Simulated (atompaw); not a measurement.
# Pseudopotential generation for erbium: PAW (atompaw), PBE

Aim: build the potential from the settings below, then test how well it stands in for the atom: scattering, ghost states and the plane-wave cutoff that it needs.

The numbers are computed with atompaw 4.2.0.5 (PBE, scalar-relativistic, spin-unpolarised reference atom).

### Step 1. The atom and the settings

The settings as typed:

- element: erbium (Er, Z = 68)
- type: PAW
- frozen core: [Kr] 4d10
- valence charge: 22
- reference configuration: 4f11.5 5s2 5p6 5d0.5 6s2 6p0
- partial waves: 5s (bound): rc 1.60 bohr; 6s (bound): rc 3.00 bohr; 5p (bound): rc 2.45 bohr; 6p (bound, empty): rc 3.00 bohr; 5d (bound): rc 3.00 bohr; 5d channel at 0.3 Ry: rc 3.00 bohr; 4f (bound): rc 1.15 bohr; 4f channel at 0.55 Ry: rc 1.15 bohr
- local potential: troulliermartins scheme with l = 4 at 0 Ry, radius 2.90 bohr
- core correction: smooth core density matched at 1.95 bohr
- augmentation charge: sinc compensation charge, radius 2.45 bohr; PAW radius 3.00 bohr; waves and projectors: custom polynom2 7 10 vanderbiltortho

An earlier all-electron run gives the scale for the radii.

All-electron outer shells of the reference configuration (PBE, scalar-relativistic, ld1.x):

```tsv
shell	level (eV)	outermost node (bohr)	outermost maximum (bohr)
4p	-318.21	0.27	0.49
4d	-168.91	0.25	0.51
5s	-54.00	0.60	1.11
5p	-28.14	0.65	1.28
4f	-6.25	–	0.51
6s	-4.18	1.50	3.30
5d	-1.53	0.73	1.97
6p	-1.27	1.84	4.56
```

### Step 2. Generating the potential

Input file Er.input:

```
Er 68
GGA-PBE scalarrelativistic loggrid 2001 logderivrange -6 5 276
6 6 5 4 0 0
6 1 0
5 2 0.5
4 3 11.5
0 0 0
c
c
c
c
v
v
c
c
c
v
v
c
c
v
v
3
3.00 2.45 2.90 1.95
n
n
y
0.3
n
y
0.55
n
custom polynom2 7 10 vanderbiltortho sinc
4 0 troulliermartins
1.60
3.00
2.45
3.00
3.00
3.00
1.15
1.15
PWSCFOUT
UPFDX 0.0125d0 UPFXMIN -7.d0 UPFZMESH 68.d0
END
```

Run with:

```
$ atompaw < Er.input > Er.log
```

Output in the file Er (summary file):

```text
 Completed calculations for Er (AE)

 Exchange-correlation type: GGA, Perdew-Burke-Ernzerhof

 Radial integration grid is logarithmic 
 r0 =   9.9947729E-05 h =   6.7964456E-03   n =      2001 rmax =   8.0000000E+01

 Scalar relativistic calculation

 AEatom converged in  48 iterations
   nz     =  68.00
   delta  =       2.440207236226E-15

 All Electron Orbital energies:         
  n  l      occupancy      energy
  1  0      2.0000000E+00 -4.2173795E+03
  2  0      2.0000000E+00 -7.0871192E+02
  3  0      2.0000000E+00 -1.5901828E+02
  4  0      2.0000000E+00 -3.1583866E+01
  5  0      2.0000000E+00 -3.9688357E+00
  6  0      2.0000000E+00 -3.0693838E-01
  2  1      6.0000000E+00 -6.2679574E+02
  3  1      6.0000000E+00 -1.3410505E+02
  4  1      6.0000000E+00 -2.3388123E+01
  5  1      6.0000000E+00 -2.0684869E+00
  6  1      0.0000000E+00 -9.3301847E-02
  3  2      1.0000000E+01 -1.0294313E+02
  4  2      1.0000000E+01 -1.2414364E+01
  5  2      5.0000000E-01 -1.1228193E-01
  4  3      1.1500000E+01 -4.5913357E-01

 Total energy
   Total                    :   -26172.60911470581414

 ---
 Completed calculations for Er (SC)

 Exchange-correlation type: GGA, Perdew-Burke-Ernzerhof

 Radial integration grid is logarithmic 
 r0 =   9.9947729E-05 h =   6.7964456E-03   n =      2001 rmax =   8.0000000E+01

 Scalar relativistic calculation

 SCatom converged in   4 iterations
   nz     =  68.00
   delta  =       2.917369807980E-16

 Valence Electron Orbital energies:         
  n  l      occupancy      energy
   5  0      2.0000000E+00 -3.9688357E+00
   6  0      2.0000000E+00 -3.0693838E-01
   5  1      6.0000000E+00 -2.0684869E+00
   6  1      0.0000000E+00 -9.3301847E-02
   5  2      5.0000000E-01 -1.1228193E-01
   4  3      1.1500000E+01 -4.5913357E-01

 Total energy
   Total                    :   -26172.60911470708015
   Valence                  :     -885.73019418625438

 PAW parameters: 
       lmax =            3
         rc =    3.0020980371954722     
        irc =         1518
   rc_shape =    2.4650379815562169     
    rc_vloc =    2.9017906484061862     
    rc_core =    1.9564224534494601     
   Vloc: Norm-conserving Troullier-Martins with l= 4;e=   0.0000E+00
   Projector type: improved polynomial pseudization + Vanderbilt ortho.
   Sinc^2 compensation charge shape zeroed at   2.4650E+00

 Number of basis functions     8
 No.   n  nodes  l      Energy         Cp coeff         Occ
  1    5    4    0   -0.3968836E+01 -0.1437813E+01  0.2000000E+01
  2    6    5    0   -0.3069384E+00  0.3603879E+01  0.2000000E+01
  3    5    3    1   -0.2068487E+01  0.3393165E+03  0.6000000E+01
  4    6    4    1   -0.9330185E-01 -0.2034045E+04  0.0000000E+00
  5    5    2    2   -0.1122819E+00 -0.7222493E+02  0.5000000E+00
  6  999    3    2    0.3000000E+00 -0.2405721E+01  0.0000000E+00
  7    4    0    3   -0.4591336E+00 -0.1126366E+03  0.1150000E+02
  8  999    1    3    0.5500000E+00 -0.1796720E+04  0.0000000E+00

 Eigenvalues of overlap operator (in the basis of projectors):
    1        2.35626785E-01
    2        2.39784141E-01
    3        1.78553963E+00
    4        6.49694932E+00
    5        4.45567059E+01
    6        6.25714742E+03
    7        7.99143947E+09
    8        2.00489593E+11

 Orbital leakage outside PAW augmentation regions
   orb  is_core?  %out_of_sphere
   1 0    T           0.00
   2 0    T          -0.00
   3 0    T          -0.00
   4 0    T           0.00
   5 0    F           0.15
   6 0    F          72.27
   2 1    T           0.00
   3 1    T          -0.00
   4 1    T           0.00
   5 1    F           1.29
   6 1    F          92.88
   3 2    T           0.00
   4 2    T           0.00
   5 2    F          44.43
   4 3    F           0.43

 Summary of PAW energies
   Total valence energy     :   -885.69923108740340
   Smooth energy            :     45.24537419790714
   One center               :   -930.94460528531056
   Smooth kinetic           :     52.58031557392736
   Vloc energy              :     -2.18948382600224
   Smooth exch-corr         :     -9.35917915105640
   One-center xc            :   -545.52124675708876
```

Wall time 33 s (1 thread of Intel Xeon Platinum 8488C, shared host).

All-electron and pseudo partial waves u(r) = r·R(r), from the program's wave files:

```csv
r (bohr),4f AE,4f PS,6s AE,6s PS
0.115,0.1495,0.0037,-0.0446,0.0181
0.231,0.6165,0.0372,-0.0398,0.0364
0.346,0.9784,0.0719,0.1348,0.0549
0.462,1.1242,0.0331,0.1328,0.0738
0.577,1.1161,0.0264,0.0130,0.0930
0.692,1.0349,0.2005,-0.1191,0.1128
0.808,0.9272,0.3270,-0.2127,0.1333
0.923,0.8181,0.2889,-0.2541,0.1544
1.038,0.7165,0.5400,-0.2506,0.1762
1.154,0.6247,0.6247,-0.2129,0.1990
1.269,0.5448,0.5448,-0.1533,0.2224
1.385,0.4748,0.4748,-0.0803,0.2467
1.500,0.4147,0.4147,-0.0026,0.2716
1.615,0.3628,0.3628,0.0755,0.2972
1.731,0.3176,0.3176,0.1511,0.3235
1.846,0.2790,0.2790,0.2206,0.3499
1.962,0.2454,0.2454,0.2841,0.3768
2.077,0.2165,0.2165,0.3400,0.4033
2.192,0.1916,0.1916,0.3888,0.4293
2.308,0.1697,0.1697,0.4309,0.4547
2.423,0.1508,0.1508,0.4661,0.4787
2.538,0.1343,0.1343,0.4951,0.5008
2.654,0.1198,0.1198,0.5188,0.5207
2.769,0.1072,0.1072,0.5371,0.5376
2.885,0.0961,0.0961,0.5511,0.5511
3.000,0.0863,0.0863,0.5608,0.5608
```

### Step 3. Logarithmic derivatives

Taken from the files of the generation run. The phase is arctan(r·u′/u) with u = r·R, unwrapped, with energies in Ry. A pole is an energy at which the radial function vanishes at the test radius. The pseudo phase is shifted by a multiple of π to meet the all-electron one at the reference energy. Levels narrower than the energy grid can be missing from the poles. The last column is the largest difference on the grid between −1 and +1 Ry.

```tsv
channel	radius (bohr)	reference (Ry)	poles AE	poles PS	window around the reference with phases within 0.05 rad (Ry)	largest difference near zero (rad)
s	3.00	-0.31	-3.94, 1.88	-3.94, 1.50	below 1.5	0.031
p	3.00	-0.09	-1.98, 3.17	-1.98, 1.53	below 0.4	0.333
d	3.00	-0.11	0.54	0.54	below 2.2	0.000
f	3.00	-0.46	-0.46, 3.28	-0.46, 3.37	below 4.5	0.002
```

Phases (rad) along the scan:

```csv
E (Ry),p AE,p PS,d AE,d PS
-6.00,1.427,1.425,1.434,1.434
-5.52,1.420,1.417,1.428,1.428
-5.04,1.411,1.408,1.421,1.421
-4.56,1.401,1.398,1.413,1.413
-4.08,1.388,1.385,1.403,1.404
-3.60,1.371,1.367,1.392,1.393
-3.12,1.346,1.341,1.378,1.378
-2.64,1.293,1.286,1.359,1.360
-2.16,0.253,0.230,1.334,1.335
-1.68,-1.740,-1.744,1.296,1.297
-1.20,-1.823,-1.827,1.231,1.231
-0.72,-1.902,-1.905,1.071,1.071
-0.24,-2.031,-2.031,0.137,0.137
0.24,-2.334,-2.346,-1.389,-1.389
0.72,-3.267,-3.541,-1.633,-1.633
1.20,-4.171,-4.479,-1.759,-1.758
1.68,-4.463,-4.793,-1.903,-1.896
2.16,-4.587,-5.119,-2.212,-2.170
2.64,-4.658,-6.084,-3.270,-3.035
3.12,-4.708,-7.198,-4.204,-4.073
3.60,-4.749,-7.503,-4.465,-4.397
4.08,-4.787,-7.624,-4.575,-4.527
4.56,-4.830,-7.690,-4.638,-4.597
```

### Step 4. Cutoff and ghost test in a Bessel basis

A separate test, outside the generator: the pseudo-atom's Hamiltonian at the reference potential is diagonalised in spherical Bessel functions j_l(qr) that vanish at 20 bohr, with q² up to the cutoff.

Even at 400 Ry an occupied level stays 298 mRy from its reference, so no cutoffs are read. The ghost test is not conclusive.

### Step 5. Summary of results

| quantity | value |
| --- | --- |
| cutoffs | not determined |
| bound ghosts | not determined |
| largest phase difference near zero energy, channels read | 0.333 rad |
| lowest eigenvalue of the overlap (Bessel basis) | 0.354 (s) |
| share of valence orbitals outside the PAW sphere | 5s 0 %, 6s 72 %, 5p 1 %, 6p 93 %, 5d 44 %, 4f 0 % |
| UPF file | written |

**Reading.** Even at 400 Ry an occupied level stays 298 mRy from its reference, so no cutoffs are read. Ghosts could not be judged. Near zero energy the largest phase difference among the channels read is 0.33 rad, in the p channel. In the p channel the atom's pole at 3.17 Ry sits lower, at 1.53 Ry, in the pseudo curve. These are tests on the free atom; a crystal test is still owed.
